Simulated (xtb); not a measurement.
# CH10AsNSi2 (SMILES N[SiH2][AsH]C[SiH3]): GFN0-xTB

What is the energy change on altering one bond length of CH10AsNSi2 at GFN0-xTB? 

The calculation is run with xtb 6.7.1.

19 further runs of the same task are left out: 19 set aside as unsound or not needed.

**1. The structure to begin with**

CH10AsNSi2: 15 atoms, total charge 0, spin state singlet. SMILES: `N[SiH2][AsH]C[SiH3]`. The shape comes from GFN2-xTB, which is rough for such elements, and wasn't checked as a minimum. This is one conformer, not always the lowest.

Bond lengths: N1–Si2 1.729 Å, Si2–As3 2.328 Å, As3–C4 1.995 Å, C4–Si5 1.898 Å, N1–H6 1.007 Å, N1–H7 1.008 Å, Si2–H8 1.481 Å, Si2–H9 1.469 Å, As3–H10 1.517 Å, C4–H11 1.094 Å, C4–H12 1.092 Å, Si5–H13 1.468 Å, Si5–H14 1.467 Å, Si5–H15 1.469 Å. Some angles: N1–Si2–As3 110.5°, Si2–As3–C4 98.9°, As3–C4–Si5 113.0°, N1–Si2–H8 113.2°, N1–Si2–H9 103.4°, As3–Si2–H8 110.4°, As3–Si2–H9 112.4°, Si2–N1–H6 119.2°, Si2–N1–H7 118.6°, Si2–As3–H10 91.7°.

**2. Energy and gradient at GFN0-xTB**

mol.xyz

```xyz
15

N     -0.45426000     1.48519000     1.82761000
Si    -1.41310000     1.20922000     0.41597000
As    -1.41747000    -1.05200000    -0.13716000
C      0.55219000    -1.37158000    -0.13926000
Si     1.39834000    -0.76744000    -1.72708000
H     -0.37014000     2.42178000     2.18833000
H      0.43526000     1.01798000     1.90512000
H     -0.98910000     2.02508000    -0.74532000
H     -2.74352000     1.69128000     0.80955000
H     -1.58506000    -1.45462000     1.31599000
H      0.70771000    -2.45107000    -0.05020000
H      1.01542000    -0.91553000     0.73831000
H      1.25110000     0.68803000    -1.85287000
H      0.78464000    -1.42801000    -2.88463000
H      2.82800000    -1.09831000    -1.66436000
```

Launch:

```sh
$ xtb mol.xyz --gfn 0 --grad > out.txt 2> xtb.err
```

Output:

```text
* xtb version 6.7.1
[...]
          :  # basis functions                  58          :
[...]
          :  # electrons                        32          :
[...]
 Zeroth order Hamiltonian       ...        0 min,  0.001 sec ( 11.759%)
[...]
         ::                     SUMMARY                     ::
         :::::::::::::::::::::::::::::::::::::::::::::::::::::
         :: total energy             -16.734613741289 Eh    ::
         :: gradient norm              0.026721549419 Eh/a0 ::
         :: HOMO-LUMO gap              3.812513162652 eV    ::
         ::.................................................::
         :: H0 energy                -16.737234055299 Eh    ::
         :: repulsion energy           0.176439051582 Eh    ::
         :: electrostat energy        -0.168856670006 Eh    ::
         :: -> Gsolv                   0.000000000000 Eh    ::
         ::    -> Gsasa                0.000000000000 Eh    ::
         ::    -> Gshift               0.000000000000 Eh    ::
         :: dispersion energy         -0.004962067567 Eh    ::
         :: short-range corr.         -0.000000000000 Eh    ::
         :: add. restraining           0.000000000000 Eh    ::
         :: total charge               0.000000000000 e     ::
         :::::::::::::::::::::::::::::::::::::::::::::::::::::
[...]
        16        2.0000           -0.3964023             -10.7867 (HOMO)
        17                         -0.2562950              -6.9741 (LUMO)
[...]
     #   Z          covCN         q      C6AA      α(0)
     1   7          2.541    -1.335    71.789    12.683
     2  14          3.576     0.653   133.328    21.429
     3  33          2.924    -0.079   239.188    28.101
     4   6          3.639    -0.447    34.569     8.547
     5  14          3.737     0.500   137.228    21.643
     6   1          0.861     0.433     0.424     1.020
     7   1          0.861     0.422     0.442     1.041
     8   1          0.913    -0.099     5.537     3.681
     9   1          0.917    -0.072     4.673     3.381
    10   1          0.970     0.067     2.112     2.271
    11   1          0.925     0.135     1.501     1.916
    12   1          0.925     0.134     1.508     1.921
    13   1          0.917    -0.102     5.642     3.715
    14   1          0.917    -0.101     5.599     3.701
[...]
     #   Z sym  total        # sym  WBO       # sym  WBO       # sym  WBO
 ---------------------------------------------------------------------------
     1   7      3.010 --     2      1.062     6      0.953     7      0.953
     2  14      3.887 --     1      1.062     3      0.963     9      0.870
                             8      0.867
     3  33      3.092 --     4      1.021     2      0.963    10      0.929
     4   6      3.894 --     3      1.021    12      0.936     5      0.936
                            11      0.934
     5  14      3.728 --     4      0.936    15      0.890    14      0.887
                            13      0.884
     6   1      0.973 --     1      0.953
     7   1      0.972 --     1      0.953
     8   1      0.915 --     2      0.867
     9   1      0.914 --     2      0.870
    10   1      0.978 --     3      0.929
[...]
          | TOTAL ENERGY              -16.734613741289 Eh   |
          | GRADIENT NORM               0.026721549419 Eh/α |
          | HOMO-LUMO GAP               3.812513162652 eV   |
           -------------------------------------------------
[...]
```

Standard error:

```text
normal termination of xtb
```

Run time: 0.034 s. Hardware: 1 thread of Arm Neoverse N1, shared host.

**3. The distorted shape at the same level**

mol.xyz

```xyz
15

N     -1.165849     1.858944     1.765604
Si    -2.124689     1.582974     0.353964
As    -2.129059    -0.678246    -0.199166
C     -0.159399    -0.997826    -0.201266
Si     0.686751    -0.393686    -1.789086
H     -1.081729     2.795534     2.126324
H      0.435260     1.017980     1.905120
H     -1.700689     2.398834    -0.807326
H     -3.455109     2.065034     0.747544
H     -2.296649    -1.080866     1.253984
H     -0.003879    -2.077316    -0.112206
H      0.303831    -0.541776     0.676304
H      0.539511     1.061784    -1.914876
H      0.073051    -1.054256    -2.946636
H      2.116411    -0.724556    -1.726366
```

Launch:

```sh
$ xtb --json --gfn 0 --grad -- mol.xyz > xtb.out
```

Output, shortened:

```text
* xtb version 6.7.1
[...]
          :  # basis functions                  58          :
[...]
          :  # electrons                        32          :
[...]
 Zeroth order Hamiltonian       ...        0 min,  0.001 sec ( 12.018%)
[...]
         ::                     SUMMARY                     ::
         :::::::::::::::::::::::::::::::::::::::::::::::::::::
         :: total energy             -16.631360207508 Eh    ::
         :: gradient norm              0.076007974417 Eh/a0 ::
         :: HOMO-LUMO gap              0.587366716715 eV    ::
         ::.................................................::
         :: H0 energy                -16.605827217045 Eh    ::
         :: repulsion energy           0.155160198381 Eh    ::
         :: electrostat energy        -0.175404085101 Eh    ::
         :: -> Gsolv                   0.000000000000 Eh    ::
         ::    -> Gsasa                0.000000000000 Eh    ::
         ::    -> Gshift               0.000000000000 Eh    ::
         :: dispersion energy         -0.005289103743 Eh    ::
         :: short-range corr.         -0.000000000000 Eh    ::
         :: add. restraining           0.000000000000 Eh    ::
         :: total charge              -0.000000000000 e     ::
         :::::::::::::::::::::::::::::::::::::::::::::::::::::
[...]
        16        2.0000           -0.3974413             -10.8149 (HOMO)
        17        0.0000           -0.3758560             -10.2276 (LUMO)
[...]
          | TOTAL ENERGY              -16.631360207508 Eh   |
          | GRADIENT NORM               0.076007974417 Eh/α |
          | HOMO-LUMO GAP               0.587366716715 eV   |
           -------------------------------------------------
[...]
```

Standard error:

```text
normal termination of xtb
```

Wall time 0.035 s (1 thread of Arm Neoverse N1, shared host).

**4. What came out**

Level: GFN0-xTB.

```
                                                         quantity          value
                                        first shape: total energy   -16.73461 Eh
                                       first shape: dipole moment         2.07 D
                                         first shape: HOMO energy      -10.79 eV
                                         first shape: LUMO energy       -6.97 eV
                                       first shape: HOMO–LUMO gap        3.81 eV
                                   first shape: dispersion energy  -13.03 kJ/mol
                            first shape: largest force on an atom     0.825 eV/Å
                      first shape: mean polarisability (D4 model)    118.8 bohr³
                                    distorted shape: total energy   -16.63136 Eh
                                   distorted shape: dipole moment         1.38 D
                                     distorted shape: HOMO energy      -10.81 eV
                                     distorted shape: LUMO energy      -10.23 eV
                                   distorted shape: HOMO–LUMO gap        0.59 eV
                               distorted shape: dispersion energy  -13.89 kJ/mol
                        distorted shape: largest force on an atom     2.949 eV/Å
                  distorted shape: mean polarisability (D4 model)    120.0 bohr³
energy change with the N1–H7 bond stretched from 1.008 to 1.814 Å       2.810 eV
```

**Reading.** With the N1–H7 bond stretched from 1.008 to 1.814 Å the energy rises by 2.81 eV (271 kJ/mol). The first shape isn't relaxed at this level, so the change isn't measured from a minimum. The largest force (first shape) is 0.82 eV/Å: the shape isn't a stationary point for this species at this level.
